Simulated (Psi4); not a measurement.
# M06-2X/def2-SVP (sweep point 7) run of As2 (SMILES [As]#[As])

What is the vertical ionisation energy of As2 at M06-2X/def2-SVP (sweep point 7)? Input form: a Python script.

The calculation is run with Psi4 1.11.

7 further runs of the same task are left out: 4 that didn't finish, 3 set aside as unsound or not needed.

**1. The molecule**

The species is As2 (2 atoms), meant as a singlet with charge 0. As SMILES, `[As]#[As]`. The shape comes from GFN2-xTB, which is rough for such elements, and wasn't checked as a minimum.

Bond lengths: As1–As2 2.094 Å.

**2. A single-point energy at M06-2X/def2-SVP (sweep point 7)**

File run.py:

```python
import psi4

psi4.set_memory('1600 MB')
psi4.set_num_threads(1)
psi4.core.set_output_file('run.log', False)

geom = psi4.geometry("""
0 1
As     0.000000     0.000000     0.000000
As     0.000000     0.000000     2.093970
symmetry c1
""")

psi4.set_options({
    'basis': 'def2-SVP',
    'reference': 'rks',
    'puream': True,
    'scf_type': 'pk',
    'dft_radial_points': 150,
    'dft_spherical_points': 974,
})

E = psi4.energy('m06-2x')
print('E =', round(E, 9))
```

Started as:

```sh
$ python run.py
```

run.log:

```text
[...]
  Running in c1 symmetry.
[...]
  Nuclear repulsion =  275.206417675339196
[...]
  Multiplicity = 1
[...]
  Nalpha       = 33
  Nbeta        = 33
[...]
    Number of basis functions: 64
[...]
   @RKS iter   1: -4469.68952533501215   -5.46637e+00   4.46876e-02 DIIS/ADIIS
[...]
   @RKS iter   6: -4471.23316261696164   -9.29414e-07   9.48913e-07 DIIS
[...]
    Orbital Energies [Eh]
    ---------------------
    Doubly Occupied:
       1A   -428.139065     2A   -428.139010     3A    -54.591431
       4A    -54.591374     5A    -48.897899     6A    -48.897899
       7A    -48.897876     8A    -48.897876     9A    -48.896897
      10A    -48.896756    11A     -7.297210    12A     -7.297048
      13A     -5.348538    14A     -5.348538    15A     -5.348406
      16A     -5.348406    17A     -5.346180    18A     -5.344965
      19A     -1.856000    20A     -1.851606    21A     -1.851604
      22A     -1.851324    23A     -1.851324    24A     -1.850790
      25A     -1.850788    26A     -1.846044    27A     -1.846044
      28A     -1.842262    29A     -0.738321    30A     -0.533009
      31A     -0.327985    32A     -0.311672    33A     -0.311672
[...]
  @RKS Final Energy: -4471.23316261696164
   => Energetics <=
    Nuclear Repulsion Energy =            275.2064176753391962
    One-Electron Energy =               -6778.8428546786581137
    Two-Electron Energy =                2110.7236967284816274
    DFT Exchange-Correlation Energy =     -78.3204223421245445
    Empirical Dispersion Energy =           0.0000000000000000
    VV10 Nonlocal Energy =                  0.0000000000000000
    Total Energy =                      -4471.2331626169616356
[...]
 Multipole Moments:
 ------------------------------------------------------------------------------------
     Multipole            Electronic (a.u.)      Nuclear  (a.u.)        Total (a.u.)
 ------------------------------------------------------------------------------------
 L = 1.  Multiply by 2.5417464519 to convert [e a0] to [Debye]
 Dipole X            :          0.0000000            0.0000000            0.0000000
 Dipole Y            :         -0.0000000            0.0000000           -0.0000000
 Dipole Z            :          0.0000000            0.0000000            0.0000000
 Magnitude           :                                                    0.0000000
[...]
```

The script printed:

```text
E = -4471.233162617
```

Wall time 8.1 s (1 thread of Intel Xeon Platinum 8488C (Sapphire Rapids), shared host); peak memory 1.2 GiB.

**3. The doublet cation**

File job.py:

```python
import psi4

psi4.set_memory(1600000000)
psi4.set_num_threads(1)
psi4.core.set_output_file('psi4.out', False)

m = psi4.geometry("""
1 2
As     0.000000     0.000000     0.000000
As     0.000000     0.000000     2.093970
symmetry c1
""")

psi4.set_options({
    'basis': 'def2-SVP',
    'reference': 'uks',
    'puream': True,
    'scf_type': 'pk',
    'dft_radial_points': 150,
    'dft_spherical_points': 974,
    'maxiter': 150,
})

energy_value, wavefunction = psi4.energy('m06-2x', return_wfn=True)
print(f'total energy {energy_value:.8f} hartree = {energy_value * 27.211386:.5f} eV')
for k, v in sorted(psi4.core.scalar_variables().items()):
    print(f'{k:45s} {v:18.10f}')
```

Started as:

```sh
$ python job.py
```

psi4.out:

```text
[...]
  Running in c1 symmetry.
[...]
  Nuclear repulsion =  275.206417675339196
[...]
  Multiplicity = 2
[...]
  Nalpha       = 33
  Nbeta        = 32
[...]
    Number of basis functions: 64
[...]
   @UKS iter   1: -4469.50191237654599   -5.27876e+00   4.40051e-02 ADIIS/DIIS
[...]
   @UKS iter   7: -4470.87949288372056   -4.98776e-08   8.80584e-07 DIIS
[...]
   @S^2 Observed:                7.539725501E-01
[...]
    Orbital Energies [Eh]
    ---------------------
    Alpha Occupied:
       1A   -428.420484     2A   -428.420428     3A    -54.872357
       4A    -54.872300     5A    -49.180777     6A    -49.180754
       7A    -49.177826     8A    -49.177803     9A    -49.176967
      10A    -49.176826    11A     -7.577611    12A     -7.577441
      13A     -5.634383    14A     -5.634255    15A     -5.625170
      16A     -5.625039    17A     -5.623661    18A     -5.622447
      19A     -2.137607    20A     -2.134021    21A     -2.133597
      22A     -2.133218    23A     -2.132380    24A     -2.129647
      25A     -2.128669    26A     -2.126732    27A     -2.121396
      28A     -2.118910    29A     -1.026959    30A     -0.799601
      31A     -0.594669    32A     -0.582434    33A     -0.569359
[...]
  @UKS Final Energy: -4470.87949288372056
   => Energetics <=
    Nuclear Repulsion Energy =            275.2064176753391962
    One-Electron Energy =               -6760.5450908218308541
    Two-Electron Energy =                2092.6472418312046102
    DFT Exchange-Correlation Energy =     -78.1880615684335254
    Empirical Dispersion Energy =           0.0000000000000000
    VV10 Nonlocal Energy =                  0.0000000000000000
    Total Energy =                      -4470.8794928837196494
[...]
 Multipole Moments:
 ------------------------------------------------------------------------------------
     Multipole            Electronic (a.u.)      Nuclear  (a.u.)        Total (a.u.)
 ------------------------------------------------------------------------------------
 L = 1.  Multiply by 2.5417464519 to convert [e a0] to [Debye]
 Dipole X            :          0.0000000            0.0000000            0.0000000
 Dipole Y            :         -0.0000000            0.0000000           -0.0000000
 Dipole Z            :          0.0000000            0.0000000            0.0000000
 Magnitude           :                                                    0.0000000
[...]
```

Standard output:

```text
total energy -4470.87949288 hartree = -121658.82764 eV
CURRENT ENERGY                                  -4470.8794928837
CURRENT REFERENCE ENERGY                        -4470.8794928837
DD SOLVATION ENERGY                                 0.0000000000
DFT FUNCTIONAL TOTAL ENERGY                     -4470.8794928837
DFT TOTAL ENERGY                                -4470.8794928837
DFT VV10 ENERGY                                     0.0000000000
DFT XC ENERGY                                     -78.1880615684
GRID ELECTRONS ALPHA                               32.9999999998
GRID ELECTRONS BETA                                31.9999999986
GRID ELECTRONS TOTAL                               64.9999999983
NUCLEAR REPULSION ENERGY                          275.2064176753
ONE-ELECTRON ENERGY                             -6760.5450908218
PCM POLARIZATION ENERGY                             0.0000000000
PE ENERGY                                           0.0000000000
SCF ITERATION ENERGY                            -4470.8794928837
SCF ITERATIONS                                      7.0000000000
SCF TOTAL ENERGY                                -4470.8794928837
TWO-ELECTRON ENERGY                              2092.6472418312
XC GRID RADIAL POINTS                             150.0000000000
XC GRID SPHERICAL POINTS                          974.0000000000
XC GRID TOTAL POINTS                           259268.0000000000
```

Run time: 17 s. Hardware: 1 thread of Intel Xeon Platinum 8488C (Sapphire Rapids), shared host; peak memory 1.2 GiB.

**4. What came out**

Level: M06-2X/def2-SVP (sweep point 7).

| quantity | value |
| --- | --- |
| singlet As2: total energy | -4471.23316 Eh |
| singlet As2: dipole moment | 0.00 D |
| singlet As2: HOMO energy | -8.48 eV |
| singlet As2: LUMO energy | -1.94 eV |
| singlet As2: HOMO–LUMO gap | 6.54 eV |
| doublet cation: total energy | -4470.87949 Eh |
| doublet cation: HOMO energy (highest over α and β) | -15.10 eV |
| doublet cation: LUMO energy (lowest over α and β) | -10.98 eV |
| doublet cation: ⟨S²⟩ | 0.754 |
| vertical ionisation energy (to the doublet cation) | 9.624 eV |

**Reading.** Removing an electron at fixed nuclei costs 9.62 eV (929 kJ/mol). −ε(HOMO) before ionisation, 8.48 eV, is 1.14 eV below this ionisation energy.
